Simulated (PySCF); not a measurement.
# 2,2-dimethyl-1,3-dichloropropane (C5H10Cl2): a tour of settings

Aim: see how 2,2-dimethyl-1,3-dichloropropane (C5H10Cl2) (`CC(C)(CCl)CCl`) answers to the choice of functional, basis, grid and SCF options, and what happens with inputs that are wrong on purpose.

Programs: PySCF 2.14.0, with density-fitted response routines of our own. Each step states its level of theory. These are calculated values for one molecule, in the gas phase or a continuum, unless marked as measured. Atoms count from 0, in the outputs and in this text.

## 1. The starting structure

17 atoms, charge 0, multiplicity 1; geometry from: GFN2-xTB.

Bonds of the start (Å): C0–C1 1.53, C1–C2 1.53, C1–C3 1.53, C3–Cl4 1.78, C1–C5 1.53, C5–Cl6 1.78, C0–H7 1.09, C0–H8 1.09, C0–H9 1.09, C2–H10 1.09, C2–H11 1.09, C2–H12 1.09, C3–H13 1.09, C3–H14 1.09, C5–H15 1.09, C5–H16 1.09.

## 2. NMR shieldings: KT2/pcSseg-1

What the job is given:

```
{"job": {"kind": "nmr", "xc": "KT2", "basis": "pcSseg-1", "pop": true, "scf": {"aux": "def2-universal-jkfit"}}, "charge": 0, "multiplicity": 1}
C     -0.522475    -1.092894     0.979389
C     -0.039403     0.001886     0.023481
C     -1.060843     1.142838    -0.009433
C      1.312721     0.510202     0.529833
Cl     1.960849     1.831877    -0.474481
C      0.097764    -0.552111    -1.396981
Cl     1.227156    -1.927972    -1.483181
H      0.188017    -1.914317     1.014670
H     -0.642229    -0.693632     1.983290
H     -1.481608    -1.481559     0.646482
H     -1.180903     1.564258     0.985589
H     -2.027039     0.776843    -0.347323
H     -0.734672     1.932535    -0.680959
H      2.054686    -0.287857     0.511865
H      1.219177     0.905412     1.540721
H     -0.862961    -0.914969    -1.761247
H      0.484766     0.211492    -2.071624
```

Method: GIAO KT2/pcSseg-1 NMR shielding, non-relativistic, gas phase.

The run is started by

```bash
> OMP_NUM_THREADS=1 python probes_run.py task.json out
```

This one command runs all jobs of the session in turn.

The program printed:

```text
final grid: 133256 points
cycle   1  E = -1127.0836706035  dE =  4.523e-01  |g| = 5.080e-01  |ddm| = 3.617e+00
cycle   2  E = -1127.0424740417  dE =  4.120e-02  |g| = 6.393e-01  |ddm| = 1.133e+00
cycle   3  E = -1127.1486874097  dE = -1.062e-01  |g| = 9.519e-02  |ddm| = 6.597e-01
cycle   4  E = -1127.1507949996  dE = -2.108e-03  |g| = 2.806e-02  |ddm| = 1.710e-01
cycle   5  E = -1127.1509704030  dE = -1.754e-04  |g| = 1.015e-02  |ddm| = 4.086e-02
cycle   6  E = -1127.1509947877  dE = -2.438e-05  |g| = 2.713e-03  |ddm| = 1.215e-02
cycle   7  E = -1127.1509965746  dE = -1.787e-06  |g| = 5.182e-04  |ddm| = 3.351e-03
cycle   8  E = -1127.1509966378  dE = -6.325e-08  |g| = 1.653e-04  |ddm| = 7.846e-04
cycle   9  E = -1127.1509966446  dE = -6.749e-09  |g| = 4.091e-05  |ddm| = 2.049e-04
cycle  10  E = -1127.1509966450  dE = -3.938e-10  |g| = 2.511e-06  |ddm| = 4.993e-05
converged SCF energy = -1127.1509966450

GIAO shielding tensors (ppm)
atom      isotropic    diamagn.    paramagn.     s11        s22        s33       span
  0 C      160.781     247.258     -86.477    143.337    150.705    188.299     44.962
  1 C      142.744     246.027    -103.283    132.991    146.206    149.036     16.045
  2 C      160.756     247.256     -86.500    143.304    150.670    188.292     44.988
  3 C      128.960     247.717    -118.756     92.534    133.151    161.197     68.663
  4 Cl     889.740    1148.976    -259.236    763.802    837.275   1068.143    304.341
  5 C      128.914     247.722    -118.808     92.488    133.106    161.148     68.660
  6 Cl     889.657    1148.976    -259.318    763.679    837.156   1068.138    304.459
  7 H       29.914      30.258      -0.344     24.510     30.257     34.975     10.466
  8 H       31.092      30.749       0.343     26.995     28.733     37.548     10.552
  9 H       30.817      30.649       0.168     27.201     27.425     37.826     10.624
 10 H       30.814      30.643       0.171     27.199     27.421     37.823     10.624
 11 H       31.091      30.747       0.343     26.995     28.733     37.544     10.549
 12 H       29.911      30.255      -0.344     24.506     30.254     34.971     10.465
 13 H       27.367      30.097      -2.730     23.069     27.833     31.198      8.129
 14 H       28.506      30.631      -2.125     21.981     29.410     34.128     12.147
 15 H       28.502      30.625      -2.124     21.979     29.405     34.121     12.142
 16 H       27.362      30.095      -2.733     23.066     27.829     31.192      8.126
```

Wall time 32 s (1 thread of Arm Neoverse V1, shared host); peak memory 0.64 GiB.

Shifts follow as δ = σ(reference) − σ, with reference shieldings (ppm) from runs at the same level and on the same kind of geometry: 1H TMS 31.62, 13C TMS 185.6. The references are single molecules in the gas phase. Atoms listed in one row are averaged.

```csv
atoms,environment,σ (ppm),δ (ppm)
"C3, C5",sp3 CH2 bonded to Cl,128.9,56.7
C1,quaternary sp3 carbon,142.7,42.9
"C0, C2",methyl carbon,160.8,24.8
"H13, H14, H15, H16",hydrogen on an sp3 CH2 bonded to Cl,27.93,3.69
"H7, H8, H9, H10, H11, H12",hydrogen on a methyl carbon,30.61,1.02
"Cl4, Cl6",chlorine bonded to C,890,–
```

Charges from the same density, by scheme (e):

```csv
atoms,Mulliken,IAO,Hirshfeld,ESP fit
"C0, C2",-0.07,-0.42,-0.11,-0.51
C1,-0.69,0.04,0.02,0.50
"C3, C5",-0.05,-0.24,-0.03,-0.53
"Cl4, Cl6",-0.13,-0.11,-0.05,-0.09
```

Mayer bond orders: C0–C1 1.01, C1–C2 1.01, C1–C3 0.98, C3–Cl4 1.01, C1–C5 0.98, C5–Cl6 1.01.

## 3. NMR shieldings: PBE/pcSseg-0

Same as in step 2 but for these lines:

```diff
@@ -1,2 +1,2 @@
-{"job": {"kind": "nmr", "xc": "KT2", "basis": "pcSseg-1", "pop": true, "scf": {"aux": "def2-universal-jkfit"}}, "charge": 0, "multiplicity": 1}
+{"job": {"kind": "nmr", "xc": "PBE", "basis": "pcSseg-0", "pop": true, "scf": {"max_cycle": 67}}, "charge": 4, "multiplicity": 1}
 C     -0.522475    -1.092894     0.979389
```

Level: GIAO PBE/pcSseg-0 NMR shielding, non-relativistic, gas phase.

The program printed:

```text
final grid: 133256 points
cycle   1  E = -1111.7383708680  dE =  3.331e+00  |g| = 9.566e-01  |ddm| = 4.286e+00
cycle   2  E = -1104.0603593840  dE =  7.678e+00  |g| = 4.198e+00  |ddm| = 9.649e+00
cycle   3  E = -1111.0748221728  dE = -7.014e+00  |g| = 1.378e+00  |ddm| = 8.350e+00
cycle   4  E = -1111.5939456413  dE = -5.191e-01  |g| = 1.060e+00  |ddm| = 3.101e+00
cycle   5  E = -1112.0881558239  dE = -4.942e-01  |g| = 3.166e-01  |ddm| = 2.433e+00
cycle   6  E = -1111.6582171766  dE =  4.299e-01  |g| = 9.317e-01  |ddm| = 2.310e+00
cycle   7  E = -1111.7261188198  dE = -6.790e-02  |g| = 8.571e-01  |ddm| = 2.529e+00
cycle   8  E = -1111.8472427173  dE = -1.211e-01  |g| = 7.815e-01  |ddm| = 1.986e+00
cycle   9  E = -1111.9682630067  dE = -1.210e-01  |g| = 5.709e-01  |ddm| = 1.707e+00
cycle  10  E = -1111.9484231034  dE =  1.984e-02  |g| = 6.095e-01  |ddm| = 2.195e+00
[... 47 cycles left out ...]
cycle  58  E = -1111.5134738766  dE =  4.354e-01  |g| = 1.126e+00  |ddm| = 2.087e+00
cycle  59  E = -1110.8788470448  dE =  6.346e-01  |g| = 1.466e+00  |ddm| = 2.457e+00
cycle  60  E = -1111.0936496905  dE = -2.148e-01  |g| = 1.413e+00  |ddm| = 3.177e+00
cycle  61  E = -1110.8404702911  dE =  2.532e-01  |g| = 1.504e+00  |ddm| = 2.883e-01
cycle  62  E = -1112.0160352461  dE = -1.176e+00  |g| = 4.454e-01  |ddm| = 2.476e+00
cycle  63  E = -1111.3585491804  dE =  6.575e-01  |g| = 1.309e+00  |ddm| = 2.250e+00
cycle  64  E = -1111.8623142388  dE = -5.038e-01  |g| = 7.395e-01  |ddm| = 1.878e+00
cycle  65  E = -1111.8181000108  dE =  4.421e-02  |g| = 7.921e-01  |ddm| = 1.294e-01
cycle  66  E = -1111.6550541155  dE =  1.630e-01  |g| = 9.851e-01  |ddm| = 3.617e-01
cycle  67  E = -1110.7787777122  dE =  8.763e-01  |g| = 1.579e+00  |ddm| = 2.395e+00
SCF not converged, last energy = -1110.7787777122
```

It took 51 s on 1 thread of Arm Neoverse V1, shared host; peak memory 0.48 GiB.

Why it failed: After 67 cycles the gradient is still 1.6e+00. Besides, the charge was set to +4 in this input. Cure: restore the charge. Numbers printed on the way are no properties of the molecule.

## 4. Indirect couplings: LC-wPBE/def2-SVP in benzene

Same as in step 3 but for these lines:

```diff
@@ -1,2 +1,2 @@
-{"job": {"kind": "nmr", "xc": "PBE", "basis": "pcSseg-0", "pop": true, "scf": {"max_cycle": 67}}, "charge": 4, "multiplicity": 1}
+{"job": {"kind": "j", "xc": "LC-wPBE", "basis": "def2-SVP", "solvent": "benzene", "scf": {"aux": "def2-qzvpp-jkfit"}}, "charge": 0, "multiplicity": 1}
 C     -0.522475    -1.092894     0.979389
```

With the program's defaults for keys left out, this is: LC-wPBE/def2-SVP indirect spin-spin coupling, non-relativistic, IEF-PCM benzene.

The program printed:

```text
final grid: 133256 points
cycle   1  E = -1116.1087980296  dE =  9.682e-01  |g| = 4.367e-01  |ddm| = 3.961e+00
cycle   2  E = -1116.1410231471  dE = -3.223e-02  |g| = 3.430e-01  |ddm| = 8.941e-01
cycle   3  E = -1116.1691242596  dE = -2.810e-02  |g| = 3.655e-02  |ddm| = 4.075e-01
cycle   4  E = -1116.1696537281  dE = -5.295e-04  |g| = 1.224e-02  |ddm| = 8.473e-02
cycle   5  E = -1116.1697016627  dE = -4.793e-05  |g| = 3.212e-03  |ddm| = 2.374e-02
cycle   6  E = -1116.1697054691  dE = -3.806e-06  |g| = 1.163e-03  |ddm| = 8.344e-03
cycle   7  E = -1116.1697060273  dE = -5.582e-07  |g| = 2.446e-04  |ddm| = 3.466e-03
cycle   8  E = -1116.1697060591  dE = -3.187e-08  |g| = 5.404e-05  |ddm| = 8.947e-04
cycle   9  E = -1116.1697060606  dE = -1.463e-09  |g| = 9.034e-06  |ddm| = 1.881e-04
cycle  10  E = -1116.1697060607  dE = -5.139e-11  |g| = 1.637e-06  |ddm| = 3.375e-05
converged SCF energy = -1116.1697060607

Indirect spin-spin couplings (Hz)
  i      j    bonds     total        FC       PSO       DSO        SD
  0 C    1 C    1     75.344    75.389    -0.332     0.287         -
  0 C    2 C    2     -2.020    -1.923    -0.128     0.031         -
  0 C    3 C    2      3.817     3.767    -0.016     0.066         -
  0 C    5 C    2     -3.477    -3.409    -0.124     0.057         -
  0 C    7 H    1    155.982   154.417     0.681     0.885         -
  0 C    8 H    1    155.204   153.601     0.774     0.829         -
  0 C    9 H    1    157.432   155.839     0.750     0.844         -
  0 C   10 H    3      2.115     2.049    -0.025     0.091         -
  0 C   11 H    3      2.192     2.135    -0.028     0.085         -
  0 C   12 H    3      9.148     9.253     0.284    -0.390         -
  0 C   13 H    3      1.437     1.296    -0.018     0.159         -
  0 C   14 H    3      1.742     1.614    -0.023     0.152         -
  0 C   15 H    3      2.078     1.958     0.003     0.118         -
  0 C   16 H    3      6.503     6.600     0.283    -0.380         -
  1 C    2 C    1     75.328    75.373    -0.331     0.287         -
  1 C    3 C    1     80.792    81.304    -0.848     0.337         -
  1 C    5 C    1     80.760    81.272    -0.848     0.337         -
  1 C    7 H    2     -6.608    -6.814     0.074     0.131         -
  1 C    8 H    2     -5.967    -6.124     0.065     0.091         -
  1 C    9 H    2     -6.408    -6.543     0.029     0.106         -
  1 C   10 H    2     -6.401    -6.536     0.029     0.106         -
  1 C   11 H    2     -5.967    -6.124     0.065     0.091         -
  1 C   12 H    2     -6.606    -6.812     0.074     0.131         -
  1 C   13 H    2     -5.506    -5.673    -0.043     0.211         -
  1 C   14 H    2     -4.708    -4.827    -0.046     0.166         -
  1 C   15 H    2     -4.697    -4.817    -0.047     0.166         -
  1 C   16 H    2     -5.509    -5.677    -0.044     0.211         -
  2 C    3 C    2     -3.473    -3.405    -0.124     0.057         -
  2 C    5 C    2      3.825     3.774    -0.015     0.066         -
  2 C    7 H    3      9.152     9.257     0.284    -0.390         -
  2 C    8 H    3      2.194     2.138    -0.028     0.085         -
  2 C    9 H    3      2.111     2.045    -0.025     0.091         -
  2 C   10 H    1    157.459   155.866     0.750     0.843         -
  2 C   11 H    1    155.183   153.581     0.774     0.828         -
  2 C   12 H    1    156.010   154.445     0.681     0.884         -
  2 C   13 H    3      6.504     6.601     0.283    -0.380         -
  2 C   14 H    3      2.081     1.961     0.003     0.118         -
  2 C   15 H    3      1.744     1.616    -0.023     0.152         -
  2 C   16 H    3      1.441     1.300    -0.018     0.159         -
  3 C    5 C    2     -4.779    -4.749    -0.115     0.084         -
  3 C    7 H    3      2.645     2.382     0.033     0.230         -
  3 C    8 H    3      2.714     2.486     0.030     0.198         -
  3 C    9 H    3     13.620    13.615     0.339    -0.333         -
  3 C   10 H    3      2.169     2.106    -0.124     0.186         -
  3 C   11 H    3      9.223     9.301     0.268    -0.347         -
  3 C   12 H    3      2.221     2.130    -0.054     0.145         -
  3 C   13 H    1    182.292   181.300    -0.201     1.192         -
  3 C   14 H    1    182.251   181.287    -0.172     1.135         -
  3 C   15 H    3      6.767     6.834     0.270    -0.337         -
  3 C   16 H    3      2.570     2.400    -0.044     0.215         -
  5 C    7 H    3      2.219     2.128    -0.054     0.145         -
  5 C    8 H    3      9.228     9.307     0.268    -0.347         -
  5 C    9 H    3      2.172     2.110    -0.124     0.187         -
  5 C   10 H    3     13.621    13.616     0.339    -0.333         -
  5 C   11 H    3      2.720     2.493     0.029     0.198         -
  5 C   12 H    3      2.638     2.375     0.033     0.230         -
  5 C   13 H    3      2.574     2.403    -0.044     0.215         -
  5 C   14 H    3      6.774     6.842     0.270    -0.337         -
  5 C   15 H    1    182.303   181.340    -0.172     1.135         -
  5 C   16 H    1    182.251   181.259    -0.200     1.192         -
  7 H    8 H    2    -13.333   -13.093     1.835    -2.075         -
  7 H    9 H    2    -13.671   -13.475     1.793    -1.989         -
  7 H   10 H    4     -0.298     0.024     1.048    -1.370         -
  7 H   11 H    4     -0.392    -0.056     1.051    -1.387         -
  7 H   12 H    4      2.059     2.493     1.304    -1.738         -
  7 H   13 H    4      0.626    -0.264    -1.130     2.019         -
  7 H   15 H    4     -0.266    -0.247     0.314    -0.334         -
  7 H   16 H    4     -0.909    -0.425     1.028    -1.511         -
  8 H    9 H    2    -13.801   -13.469     1.851    -2.183         -
  8 H   10 H    4      0.258    -0.293    -1.030     1.581         -
  8 H   11 H    4     -0.324    -0.261     0.304    -0.368         -
  8 H   12 H    4     -0.391    -0.056     1.051    -1.387         -
  8 H   14 H    4      0.486    -0.260    -1.098     1.844         -
  8 H   15 H    4     -0.491    -0.184     1.044    -1.350         -
  8 H   16 H    4      0.964     1.414     1.284    -1.733         -
  9 H   10 H    4     -0.283    -0.242     0.298    -0.339         -
  9 H   11 H    4      0.257    -0.294    -1.029     1.580         -
  9 H   12 H    4     -0.298     0.024     1.048    -1.370         -
  9 H   13 H    4     -0.475    -0.209     1.037    -1.303         -
  9 H   14 H    4     -0.368    -0.095     1.050    -1.324         -
  9 H   15 H    4      0.418    -0.302    -1.042     1.762         -
  9 H   16 H    4     -0.403    -0.057     1.013    -1.360         -
 10 H   11 H    2    -13.804   -13.473     1.850    -2.181         -
 10 H   12 H    2    -13.657   -13.460     1.794    -1.991         -
 10 H   13 H    4     -0.404    -0.058     1.013    -1.360         -
 10 H   14 H    4      0.417    -0.303    -1.041     1.761         -
 10 H   15 H    4     -0.367    -0.094     1.050    -1.323         -
 10 H   16 H    4     -0.474    -0.208     1.037    -1.303         -
 11 H   12 H    2    -13.344   -13.105     1.834    -2.073         -
 11 H   13 H    4      0.963     1.412     1.284    -1.733         -
 11 H   14 H    4     -0.491    -0.184     1.044    -1.350         -
 11 H   15 H    4      0.487    -0.259    -1.099     1.844         -
 12 H   13 H    4     -0.909    -0.426     1.028    -1.511         -
 12 H   14 H    4     -0.267    -0.247     0.314    -0.334         -
 12 H   16 H    4      0.627    -0.263    -1.130     2.019         -
 13 H   14 H    2    -12.253   -12.360     1.596    -1.489         -
 13 H   15 H    4     -0.878    -0.421     1.043    -1.500         -
 14 H   15 H    4      0.307     0.772     1.271    -1.736         -
 14 H   16 H    4     -0.879    -0.421     1.043    -1.500         -
 15 H   16 H    2    -12.248   -12.355     1.595    -1.488         -
```

It took 33 s on 1 thread of Arm Neoverse V1, shared host; peak memory 0.94 GiB.

This basis has no tight s functions, so the Fermi-contact terms are rough.

A choice of the couplings up to four bonds, sorted by the number of bonds, with means over like pairs; isotopes 13C, 1H:

```csv
pair,bonds,J (Hz),Fermi contact (Hz)
C3–H13,1,182.3,181.3
C0–H7,1,156.2,154.6
C1–C3,1,80.8,81.3
C0–C1,1,75.3,75.4
H7–H8,2,-13.6,-13.3
H13–H14,2,-12.3,-12.4
C1–H7,2,-6.3,-6.5
C1–H13,2,-5.1,-5.2
C3–C5,2,-4.8,-4.7
C0–C2,2,-2.0,-1.9
C3–H7,3,5.4,5.3
C3–H15,3,4.7,4.6
C0–H10,3,4.5,4.5
C0–H13,3,2.9,2.9
```

Means hide unlike values in this fixed geometry: C3–H7 from 2.2 to 13.6 Hz; C3–H15 from 2.6 to 6.8 Hz; C0–H10 from 2.1 to 9.2 Hz. They hold only if the pairs exchange fast.

The spin-dipole term was not solved, so all couplings lack that part.

The response was solved for the nuclei of C, H alone, so couplings that need other nuclei can be missing.

Quadrupole couplings from the field gradients of the same density:

```csv
atom,isotope,eQq/h (MHz),η
Cl6,35Cl,-66.4,0.05
Cl4,35Cl,-66.4,0.05
```

Joined with the shifts from before (KT2/pcSseg-1, unscaled), the couplings predict the line list below for 500 MHz. Couplings to quadrupolar nuclei are left out.

1H NMR δ 3.69 (s, 4H), 1.02 (s, 6H).

(Continued in part 2 of 2.)
